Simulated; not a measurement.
# BaO3: one candidate of a structure search, part 2 of 3

Aim: relax a trial structure of BaO3 and see where it ends.

DFT PBE, scalar-relativistic, plane waves, PAW. Earlier steps stand in the parts before.

## Step 4: Rough relaxation on the coarse mesh

Contents of input.yaml:

```yaml
crystal:
  lattice:
    - [0.0, 2.96238806, 2.96238806]
    - [2.96238806, 0.0, 2.96238806]
    - [2.96238806, 2.96238806, 0.0]
  atoms:
    - { symbol: Ba, position: [0.0, 0.0, 0.0] }
    - { symbol: O, position: [0.25, 0.25, 0.25], spin: 1.0 }
    - { symbol: O, position: [0.75, 0.75, 0.75], spin: 1.0 }
    - { symbol: O, position: [0.5, 0.5, 0.5], spin: 1.0 }
basis:
  ecutwfc: 420
kpoints:
  mp_grid: { grid: [6, 6, 6] }
hamiltonian:
  xc: pbe
scf:
  occupations: { method: gaussian, width: 0.1 }
  lower_state_search: "off"
output:
  forces: true
  stress: true
  eigenvalues: true
  populations: true
magnetization:
  spin_polarized: true
relax:
  adjacent_minimum: "off"
  f_tol: 0.04
  max_steps: 70
  cell: { stress_tol: 0.4 }
```

Launch:

```
dft run input.yaml --threads 1 --pin off --max-ram 2560MiB --backend cpu --events-out ev --progress --plain --runs-dir out
```

The log of the run:

```text
Warning: RAYON_NUM_THREADS=1 ignored (pool sized by the plan → 1); use --threads N
Engine: dft, x86_64-unknown-linux-gnu
Pseudopotentials: kind: paw
Pseudopotential: Ba, paw, valence charge 10, recommended cutoff 420 eV (normal), Ba.paw
Pseudopotential: O, paw, valence charge 6, recommended cutoff 420 eV (normal), O.paw
Functional definition: PBE
  parameter kappa = 0.804
  parameter beta = 0.06672455060314922
  exchange = pbe_x(kappa = kappa, mu = beta*pi^2/3)
  correlation = pbe_c(beta = beta)
Crystal: 4 atoms, lattice volume = 51.994 Å³
Basis set: ecut = 420 eV, 965 PW (Γ), exchange–correlation on 60×60×60 points (8 copies of the dense FFT grid, shifted against one another)
Bands: 20, of which v1, the nominal top of the filled ones, is band 14 counted from 1 (13 counted from 0)
Symmetry: 48 space group operations
Space group: Fm-3m (ITA 225), of the structure as read, at distance tolerance 3.7e-5 Å
Magnetic group: BNS 225.116 (UNI 1618), of the structure as read, at distance tolerance 3.7e-5 Å
k-points: 16 of 216
Non-local potential: Ba, projectors of the file, l = 0: 3, l = 1: 2, l = 2: 2, l = 3: 2
Non-local potential: O, projectors of the file, l = 0: 2, l = 1: 2, l = 2: 1
PAW form: soft (Blöchl's): semilocal exchange-correlation on the pseudo side does not see the compensation charge
PAW one-centre angular grid: Ba, 194 points (default); XC on 64 Gauss nodes
PAW one-centre angular grid: O, 110 points (default); XC on 64 Gauss nodes
Initial density: superposition of atomic densities (chi_scale 0.1, normalization cell, long waves kept (reshape's long-wave potential 0.00 eV rms))
Starting moments: Σ|m| = 3 μB on 3 of 4 sites
Initial wavefunctions: pseudopotential atomic-orbital guess
Functional: x = pbe(κ = 0.804, μ = 0.2195149727645171), c = pbe(β = 0.06672455060314922)
SCF iter   1: F=—  HF=-7648.835470 eV  |F-HF|=—  |Δ(HF+E_count)|=         —  Δρ=1.22e-1 (↑7.24e-2 ↓1.22e-1)  dr2=2.56e1  dr2_m=8.58e-1  M=2.000 μB ∫|m|=2.084 μB  β_m=0.30  ethr=3.10e-3  ⟨swp⟩=9.1  Hψ=4381  notcnv=0
preconditioner: auto → Kerker (q_TF=auto, 2.461 Å⁻¹)  [metal: Δε(μ)=0.036 eV  Ē_g=13.043 eV  σ=0.100 eV  W_gap=0.20  n_scr=14 (ndim 8)  ℏωp=26.3 eV  f_vac=0.000  D(μ)=6.75/eV (n_scr^D=112)]
spin=Collinear: Kerker preconditioning applied to the charge; magnetization (m = ρ↑ − ρ↓) channel mixes plain (no charge-response kernel on spin).
SCF iter   2: F=—  HF=-7647.190643 eV  |F-HF|=—  |Δ(HF+E_count)|=    1.64e0  Δρ=1.01e-1 (↑4.58e-2 ↓1.01e-1)  dr2=9.81e0  dr2_m=8.30e-1  M=3.791 μB ∫|m|=3.794 μB  β_m=0.30  ethr=3.10e-3  ⟨swp⟩=3.5  Hψ=1633  notcnv=0  defer=31
SCF iter   3: F=—  HF=-7646.205564 eV  |F-HF|=—  |Δ(HF+E_count)|=   9.85e-1  Δρ=4.23e-2 (↑2.94e-2 ↓4.23e-2)  dr2=1.37e0  dr2_m=4.61e-1  M=3.879 μB ∫|m|=3.882 μB  β_m=1.00  ethr=3.10e-3  ⟨swp⟩=2.5  Hψ=1353  notcnv=0  defer=28
SCF iter   4: F=—  HF=-7645.975425 eV  |F-HF|=—  |Δ(HF+E_count)|=   2.30e-1  Δρ=3.98e-2 (↑1.74e-2 ↓3.98e-2)  dr2=1.70e0  dr2_m=1.64e-1  M=4.000 μB ∫|m|=4.020 μB  β_m=0.30  ethr=3.10e-3  ⟨swp⟩=3.8  Hψ=1624  notcnv=0  defer=27
SCF iter   5: F=—  HF=-7646.254466 eV  |F-HF|=—  |Δ(HF+E_count)|=   2.79e-1  Δρ=7.94e-2 (↑1.51e-2 ↓7.94e-2)  dr2=5.15e0  dr2_m=5.50e-1  M=4.000 μB ∫|m|=4.034 μB  β_m=0.30  ethr=3.10e-3  ⟨swp⟩=3.2  Hψ=1369  notcnv=0  defer=27
SCF iter   6: F=—  HF=-7645.838227 eV  |F-HF|=—  |Δ(HF+E_count)|=   4.16e-1  Δρ=8.89e-3 (↑8.46e-3 ↓8.89e-3)  dr2=1.35e-1  dr2_m=1.28e-2  M=4.000 μB ∫|m|=4.024 μB  β_m=1.00  ethr=3.10e-3  ⟨swp⟩=2.3  Hψ=1151  notcnv=0  defer=27
SCF iter   7: F=—  HF=-7645.840874 eV  |F-HF|=—  |Δ(HF+E_count)|=   2.65e-3  Δρ=6.33e-3 (↑6.09e-3 ↓6.33e-3)  dr2=2.83e-3  dr2_m=1.69e-2  M=4.000 μB ∫|m|=4.031 μB  β_m=0.30  ethr=4.82e-4  ⟨swp⟩=1.8  Hψ=817  notcnv=0  defer=26
SCF iter   8: F=—  HF=-7645.859855 eV  |F-HF|=—  |Δ(HF+E_count)|=   1.90e-2  Δρ=8.00e-3 (↑4.58e-3 ↓8.00e-3)  dr2=8.88e-3  dr2_m=1.88e-2  M=4.000 μB ∫|m|=4.033 μB  β_m=0.30  ethr=1.01e-5  ⟨swp⟩=2.1  Hψ=1191  notcnv=0  defer=26
SCF iter   9: F=—  HF=-7645.869011 eV  |F-HF|=—  |Δ(HF+E_count)|=   9.16e-3  Δρ=7.38e-3 (↑3.27e-3 ↓7.38e-3)  dr2=1.44e-2  dr2_m=1.33e-2  M=4.000 μB ∫|m|=4.034 μB  β_m=0.30  ethr=1.01e-5  ⟨swp⟩=1.5  Hψ=743  notcnv=0  defer=26
SCF iter  10: F=—  HF=-7645.872549 eV  |F-HF|=—  |Δ(HF+E_count)|=   3.54e-3  Δρ=3.55e-3 (↑2.53e-3 ↓3.55e-3)  dr2=1.41e-3  dr2_m=4.35e-3  M=4.000 μB ∫|m|=4.035 μB  β_m=0.30  ethr=1.01e-5  ⟨swp⟩=1.7  Hψ=779  notcnv=0  defer=26
SCF iter  11: F=—  HF=-7645.874542 eV  |F-HF|=—  |Δ(HF+E_count)|=   1.99e-3  Δρ=2.02e-3 (↑2.02e-3 ↓1.77e-3)  dr2=5.18e-5  dr2_m=1.70e-3  M=4.000 μB ∫|m|=4.036 μB  β_m=0.30  ethr=5.03e-6  ⟨swp⟩=1.5  Hψ=721  notcnv=0  defer=26
Mixer restart at iter 11: flushing history
spin-set hold released at iteration 11 (site moments contracting): the magnetisation degrees of freedom join the quasi-Newton model from the next iteration; the mixer history was flushed
SCF iter  12: F=—  HF=-7645.875608 eV  |F-HF|=—  |Δ(HF+E_count)|=   1.07e-3  Δρ=2.17e-3 (↑1.49e-3 ↓2.17e-3)  dr2=6.51e-4  dr2_m=1.57e-3  M=4.000 μB ∫|m|=4.037 μB  β_m=0.65  ethr=1.85e-7  ⟨swp⟩=2.0  Hψ=934  notcnv=0  defer=26
SCF iter  13: F=—  HF=-7645.876626 eV  |F-HF|=—  |Δ(HF+E_count)|=   1.02e-3  Δρ=9.24e-4 (↑9.24e-4 ↓3.82e-4)  dr2=2.03e-4  dr2_m=1.59e-4  M=4.000 μB ∫|m|=4.038 μB  β_m=0.76  ethr=1.85e-7  ⟨swp⟩=2.3  Hψ=1080  notcnv=0  defer=26
SCF iter  14: F=—  HF=-7645.876807 eV  |F-HF|=—  |Δ(HF+E_count)|=   1.80e-4  Δρ=2.60e-4 (↑1.11e-4 ↓2.60e-4)  dr2=1.07e-4  dr2_m=7.26e-6  M=4.000 μB ∫|m|=4.039 μB  β_m=0.84  ethr=1.85e-7  ⟨swp⟩=2.0  Hψ=1038  notcnv=0  defer=26
SCF iter  15: F=—  HF=-7645.876800 eV  |F-HF|=—  |Δ(HF+E_count)|=   6.34e-6  Δρ=3.61e-5 (↑2.64e-5 ↓3.61e-5)  dr2=1.67e-6  dr2_m=1.24e-7  M=4.000 μB ∫|m|=4.039 μB  β_m=0.92  ethr=1.85e-7  ⟨swp⟩=1.0  Hψ=614  notcnv=0  defer=26
SCF iter  16: F=—  HF=-7645.876793 eV  |F-HF|=—  |Δ(HF+E_count)|=   7.20e-6  Δρ=1.70e-5 (↑1.52e-5 ↓1.70e-5)  dr2=2.35e-7  dr2_m=3.68e-8  M=4.000 μB ∫|m|=4.039 μB  β_m=0.90  ethr=5.95e-9  ⟨swp⟩=2.4  Hψ=1020  notcnv=0  defer=26
iter 17 did not close the SCF: its close was put off until two iterations running show no level that it waits for move by more than its bar (scf_convergence_deferred on its scf_iter line)
SCF iter  17: F=-7645.876793 eV  HF=-7645.876793 eV  |F-HF|=1.34e-9  |Δ(HF+E_count)|=   3.26e-9  Δρ=1.71e-6 (↑1.59e-6 ↓1.71e-6)  dr2=5.27e-9  dr2_m=1.36e-10  M=4.000 μB ∫|m|=4.039 μB  β_m=0.95  ethr=3.57e-10  ⟨swp⟩=9.7  Hψ=3531  notcnv=0
iter 18 did not close the SCF: its close was put off until two iterations running show no level that it waits for move by more than its bar (scf_convergence_deferred on its scf_iter line)
SCF iter  18: F=-7645.876793 eV  HF=-7645.876793 eV  |F-HF|=9.11e-10  |Δ(HF+E_count)|=   2.56e-9  Δρ=1.34e-6 (↑4.30e-7 ↓1.34e-6)  dr2=1.47e-9  dr2_m=1.73e-10  M=4.000 μB ∫|m|=4.039 μB  β_m=0.97  ethr=1.88e-11  ⟨swp⟩=1.1  Hψ=1694  notcnv=0
SCF iter  19: F=-7645.876793 eV  HF=-7645.876793 eV  |F-HF|=1.82e-12  |Δ(HF+E_count)|=  5.46e-11  Δρ=1.33e-7 (↑5.11e-8 ↓1.33e-7)  dr2=1.56e-11  dr2_m=1.88e-12  M=4.000 μB ∫|m|=4.039 μB  ethr=5.26e-12  ⟨swp⟩=1.0  Hψ=1500  notcnv=0
the search or the solves at the SCF's close seem to have found levels that the self-consistency loop had missed (the run counts 1). By its estimate they hold under 1e-12 electrons; where the run keeps them, the occupations were computed again with them
SCF 1 converged in 19 iterations: F = -7645.876793 eV  dr2 = 1.56e-11
relax step   1: F+E_penalty+E_count = -7645.87679319 eV  Δ(F+E_penalty+E_count) = +0.000e0 eV  max|allowed force component| = 2.197e-17 eV/Å  Δτ_max = 0.0000 Å  P = +16.128 GPa  Ω = 51.994 Å³  (19 SCF iters, dr2 threshold 1.00e-7 eV, accepted)
[... 21 lines left out ...]
relax step   2: F+E_penalty+E_count = -7646.23696840 eV  Δ(F+E_penalty+E_count) = -3.602e-1 eV  max|allowed force component| = 3.585e-17 eV/Å  Δτ_max = 0.0000 Å  P = +1.005 GPa  Ω = 59.975 Å³  energy of the carried Pulay correction = -3.309e-2 eV  (10 SCF iters, dr2 threshold 4.00e-7 eV, accepted)
[... 12 lines left out ...]
relax step   3: F+E_penalty+E_count = -7646.23676485 eV  Δ(F+E_penalty+E_count) = +2.035e-4 eV  max|allowed force component| = 6.476e-17 eV/Å  Δτ_max = 0.0000 Å  P = +0.122 GPa  Ω = 60.593 Å³  energy of the carried Pulay correction = -3.546e-2 eV  (6 SCF iters, dr2 threshold 4.00e-7 eV, accepted)
[... 13 lines left out ...]
relax step   4: F+E_penalty+E_count = -7646.31878016 eV  Δ(F+E_penalty+E_count) = -8.202e-2 eV  max|allowed force component| = 8.211e-17 eV/Å  Δτ_max = 0.0000 Å  P = +2.062 GPa  Ω = 60.593 Å³  stress off target by 2.06e0 GPa  SCF on the basis re-selected at this cell (its energy is not comparable with the rows above)  (8 SCF iters)
[... 14 lines left out ...]
relax step   5: F+E_penalty+E_count = -7646.32410776 eV  Δ(F+E_penalty+E_count) = -5.328e-3 eV  max|allowed force component| = 2.544e-17 eV/Å  Δτ_max = 0.0000 Å  P = +0.500 GPa  Ω = 62.063 Å³  energy of the carried Pulay correction = -6.282e-3 eV  (8 SCF iters, dr2 threshold 4.00e-7 eV, accepted)
[... 11 lines left out ...]
relax step   6: F+E_penalty+E_count = -7646.32244634 eV  Δ(F+E_penalty+E_count) = +1.661e-3 eV  max|allowed force component| = 2.891e-17 eV/Å  Δτ_max = 0.0000 Å  P = +0.002 GPa  Ω = 62.571 Å³  energy of the carried Pulay correction = -8.734e-3 eV  (6 SCF iters, dr2 threshold 4.00e-7 eV, accepted)
[... 11 lines left out ...]
relax step   7: F+E_penalty+E_count = -7646.33158572 eV  Δ(F+E_penalty+E_count) = -9.139e-3 eV  max|allowed force component| = 3.932e-17 eV/Å  Δτ_max = 0.0000 Å  P = +0.051 GPa  Ω = 62.571 Å³  stress off target by 5.09e-2 GPa  SCF on the basis re-selected at this cell (its energy is not comparable with the rows above)  (7 SCF iters)
basis re-selected at this cell: Δ(F+E_penalty+E_count) = -9.139e-3 eV, ΔP = +0.049 GPa vs the last step (what re-selecting the basis moved, of the pressure what is left beyond the Pulay correction that the steps carried, after the strain that the cell walked since its last selection, with what the two solves' SCF thresholds leave and, on support functions, any second-order correction that the steps lacked; it is no measure of the basis error at this ecutwfc). This SCF's stress stands 5.09e-2 GPa from its target on what of the cell is left free (relax.cell.stress_tol is 4.00e-1 GPa) and its largest allowed force component is 3.93e-17 eV/Å (relax.f_tol is 4.00e-2 eV/Å): within both
SCF converged after 7 iterations
Magnetization: 4.0000 μB (16.0000 up, 12.0000 down)
Absolute magnetization: 4.0700 μB (∫|ρ↑−ρ↓|, with the PAW one-centre terms)
Spin contamination: 0.0253 ħ² per cell (⟨S²⟩ above its minimum at these occupations)
Per-site moments (μB) at R_I (Å): [(0.03324022092735561, 1.1256447894422346), (1.2059396673470013, 1.1256447894422348), (1.2059396673470013, 1.1256447894422346), (1.5452379284533928, 1.1256447894422346)]
Free energy (F): -7646.331586 eV
Harris-Foulkes:  -7646.331586 eV  (|F-HF|=2.02e-10)
Internal energy: -7646.308340 eV  (E = F + TS)
E sigma→0 (E₀):  -7646.319963 eV
Entropy (-TS):   -0.023246 eV (-5.811 meV/atom)
Fermi energy:    5.637911 eV
--- Per-component energies (eV) ---
  E_band       = -68.596645
  E_kinetic    = 677.112107
  E_local      = -1132.719239  (includes V_loc(G=0)·N_el)
  E_nonlocal   = 204.841341
  E_hartree    = 366.637840
  E_xc         = -384.674753
  E_vxc        = -411.420478  (∫ρ·V_xc dr)
  E_paw        = -5697.139885  (= ΣΔE_a)
  E_vpaw       = -139.692965  (= ΣTr[D̂ρ^β])
  E_aug_tail   = 0.006764  (compensation charges beyond the density's cutoff)
  E_ewald      = -1680.372516
  E_smearing   = -0.023246  (= −TS)
  E_closure    = 0.000000  (closes the sum)
  Σ components = -7646.331586   (vs F -7646.331586, Δ=0.00e0)
--- Forces (eV/Å), atoms counted from 1 ---
  atom   1  Ba    -0.00000000     0.00000000    -0.00000000
  atom   2  O      0.00000000     0.00000000    -0.00000000
  atom   3  O     -0.00000000    -0.00000000     0.00000000
  atom   4  O      0.00000000    -0.00000000    -0.00000000
  max |Σ_I F_I| component: 1.85e-17 eV/Å
--- Stress (GPa, compression-positive) ---
        0.050931      -0.000000      -0.000000
       -0.000000       0.050931      -0.000000
       -0.000000      -0.000000       0.050931
  P = ⅓ Tr σ = 0.0509 GPa (0.509 kbar)
--- Band table (eV; the first three rows and the last of 32) ---
  k-point 0 ↑: bands = ["-18.7127", "-12.1655", "-11.1009", "-10.8952", "-3.7392", "-3.7392", "-3.7392", "2.5438", "2.5438", "2.5438", "2.6367", "2.6367", "2.6367", "4.6587", "4.6587", "4.6587", "12.8797", "12.8797", "13.8566", "15.6090"]
  k-point 1 ↑: bands = ["-18.6786", "-12.1697", "-11.1441", "-10.9757", "-3.7756", "-3.7756", "-3.7222", "2.3348", "2.3348", "2.3724", "2.9508", "2.9508", "3.4110", "4.2045", "4.6028", "4.6028", "13.2077", "13.2077", "14.4124", "15.3434"]
  k-point 2 ↑: bands = ["-18.6087", "-12.1582", "-11.2535", "-11.1430", "-3.8452", "-3.8452", "-3.6252", "2.1191", "2.1191", "2.5680", "3.4707", "3.4707", "3.6172", "4.1453", "4.4070", "4.4070", "13.9261", "13.9261", "14.4443", "15.5842"]
  k-point 15 ↓: bands = ["-18.5043", "-9.7734", "-9.5034", "-9.2952", "-3.9702", "-3.8163", "-3.3496", "3.5886", "4.6394", "5.0938", "5.1464", "5.6784", "5.8719", "6.0943", "6.4996", "6.6074", "13.7129", "14.0085", "14.6680", "15.2213"]
--- Relaxed structure (5 steps of the walk, 5 accepted, 2 SCFs on fresh bases) ---
  F+E_penalty+E_count = -7646.33158572 eV   max|allowed force component| = 3.932e-17 eV/Å   (the final SCF, on the basis selected at the relaxed cell)
  cell:  # Å, volume = 62.5706 Å³
    - [-1.2993198699063903e-33, 3.150988228830903, 3.150988228830903]
    - [3.150988228830903, -1.8470723604066366e-33, 3.150988228830903]
    - [3.150988228830903, 3.150988228830903, 3.694144723849303e-34]
  atoms:
    - { symbol: Ba, position: [-4.450067980327404e-33, 4.875222160581908e-33, 1.3750384453159533e-33] }
    - { symbol: O, position: [0.25, 0.25, 0.25] }
    - { symbol: O, position: [0.75, 0.75, 0.75] }
    - { symbol: O, position: [0.5, 0.5, 0.5] }
--- Löwdin populations: 4 sites ---
  site symbol       q [e]    m [muB]
     0     Ba      8.2402     0.0153
     1      O      6.6037     1.2340
     2      O      6.6037     1.2340
     3      O      6.3372     1.5741
  spilling = 0.007685 (of n_electrons = 28.000000)
```

It took 18 s on 1 thread of Intel Xeon Platinum 8259CL at 2.50GHz (Skylake/Cascade Lake), shared host; peak memory 0.39 GiB.

The steps of the relaxation:

| step | energy from step 1 (eV/cell) | largest force component (eV/Å) | pressure (GPa) | volume (Å³) |
| --- | --- | --- | --- | --- |
| 1 | 0.0000 | 0.0000 | 16.13 | 51.99 |
| 2 | -0.3602 | 0.0000 | 1.01 | 59.98 |
| 3 | -0.3600 | 0.0000 | 0.12 | 60.59 |
| 4 | -0.4420 | 0.0000 | 2.06 | 60.59 |
| 5 | -0.4473 | 0.0000 | 0.50 | 62.06 |
| 6 | -0.4457 | 0.0000 | 0.00 | 62.57 |
| 7 | -0.4548 | 0.0000 | 0.05 | 62.57 |

Step 1 is the start. Steps 4, 7 each repeat the geometry before them on a plane-wave basis chosen anew, so the energy can jump there without any move. The walk judges its steps with a correction for the finite basis (Pulay term) that this column leaves out, so accepted steps can climb here and lower ones be refused.

Lengths and angles in the start's conventional setting:

|  | before | after | change |
| --- | --- | --- | --- |
| a (Å) | 5.925 | 6.302 | +6.4 % |
| b (Å) | 5.925 | 6.302 | +6.4 % |
| c (Å) | 5.925 | 6.302 | +6.4 % |
| volume (Å³/atom) | 13.00 | 15.64 | +20.3 % |
| shortest distance (Å) | 2.566 | 2.729 | +6.4 % |
| space group (0.01 Å) | Fm-3m | Fm-3m | same |

Forces and stress were held to the start's 48 operations: a distortion of lower symmetry was not tested.

Per atom:

```
atom  moment in the atom's sphere (μB)  Löwdin electrons
 Ba1                              0.03              8.24
  O2                              1.21              6.60
  O3                              1.21              6.60
  O4                              1.55              6.34
```

The Löwdin counts miss 0.21 of the 28 electrons, which the atomic orbitals do not span, so they are no charges.

(Part 2 of 3 ends here.)
